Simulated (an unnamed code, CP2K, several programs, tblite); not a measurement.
Energy against volume for BeSnP2 as one 4-atom ordering (P-4m2) on the zincblende lattice, at fixed shape and fractional coordinates, computed by several methods (PBE and r2SCAN, where shown, with plane waves in the unnamed code); the cell shown is that of r2SCAN. With free coordinates or axes held, a curve is too stiff, and on another method's shape its minimum isn't the method's own volume. It is tetragonal, P-4m2 (No. 115); a = 3.860 Å, c = 5.385 Å in the conventional setting, 20.06 Å³ an atom. Around Be lie 4 P at 2.22 Å; around P lie 2 Be at 2.22 Å and 2 Sn at 2.50 Å; around Sn lie 4 P at 2.50 Å. These are computed values for a spin-unpolarised cell that may be hypothetical; none is a measurement. Energies count from each curve's lowest point; fits are third-order Birch-Murnaghan.

```yaml
crystal:
  lattice:
    - [3.86036, 0.00000, 0.00000]
    - [0.00000, 3.86036, 0.00000]
    - [0.00000, 0.00000, 5.38455]
  atoms:
    - { symbol: Be, position: [0.00000, 0.00000, 0.00000] }
    - { symbol: P, position: [0.00000, 0.50000, 0.20434] }
    - { symbol: Sn, position: [0.50000, 0.50000, 0.50000] }
    - { symbol: P, position: [0.50000, 0.00000, 0.79566] }
```

**Question.** GFN2-xTB (tblite), on the shape of the cell shown, as a cluster of 72 atoms at the zone centre, gives
```
V (Å³/atom)  E (meV/atom)
     17.653         94.79
     18.857         27.18
     20.061          0.00
     21.264          2.87
     22.468         26.76
```
What equilibrium volume and bulk modulus follow?

**Answer.** V₀ = 20.52 Å³ an atom and B₀ = 59 GPa.

PBE/DZVP (CP2K), on the shape of the cell shown:
```
V (Å³/atom)  E (meV/atom)
     17.653        137.49
     18.857         42.71
     20.061          4.97
     21.264          0.00
     22.468         23.59
```
The points scatter about the fit by more than 0.3 meV an atom, so no fit is quoted.

PBE, on the shape of its own relaxed cell:

| V (Å³/atom) | E (meV/atom) |
| --- | --- |
| 19.094 | 19.54 |
| 19.703 | 4.60 |
| 20.312 | 0.00 |
| 20.922 | 4.21 |
| 21.531 | 15.94 |

V₀ = 20.31 Å³ an atom and B₀ = 77 GPa.

r2SCAN, on the shape of its own relaxed cell:
```
V (Å³/atom)  E (meV/atom)
     18.857         20.81
     19.459          4.85
     20.061          0.00
     20.662          4.64
     21.264         17.37
```
V₀ = 20.05 Å³ an atom and B₀ = 84 GPa.

GFN1-xTB (tblite), on the shape of the cell shown, as a cluster of 72 atoms at the zone centre:
```
V (Å³/atom)  E (meV/atom)
     17.653         49.28
     18.857          1.10
     20.061          0.00
     21.264         32.74
     22.468         90.36
```
V₀ = 19.48 Å³ an atom and B₀ = 85 GPa.

Wall times, where recorded: PBE single point in the unnamed code (5 runs, 4 atoms), 4.8 to 5.4 s each on 2 threads; r2SCAN single point in the unnamed code (5 runs, 4 atoms), 11 to 13 s each on 2 threads. They ran on Arm Neoverse N1. Each time covers all that its run computed. The hosts were shared with other jobs. The unnamed code was a development build.
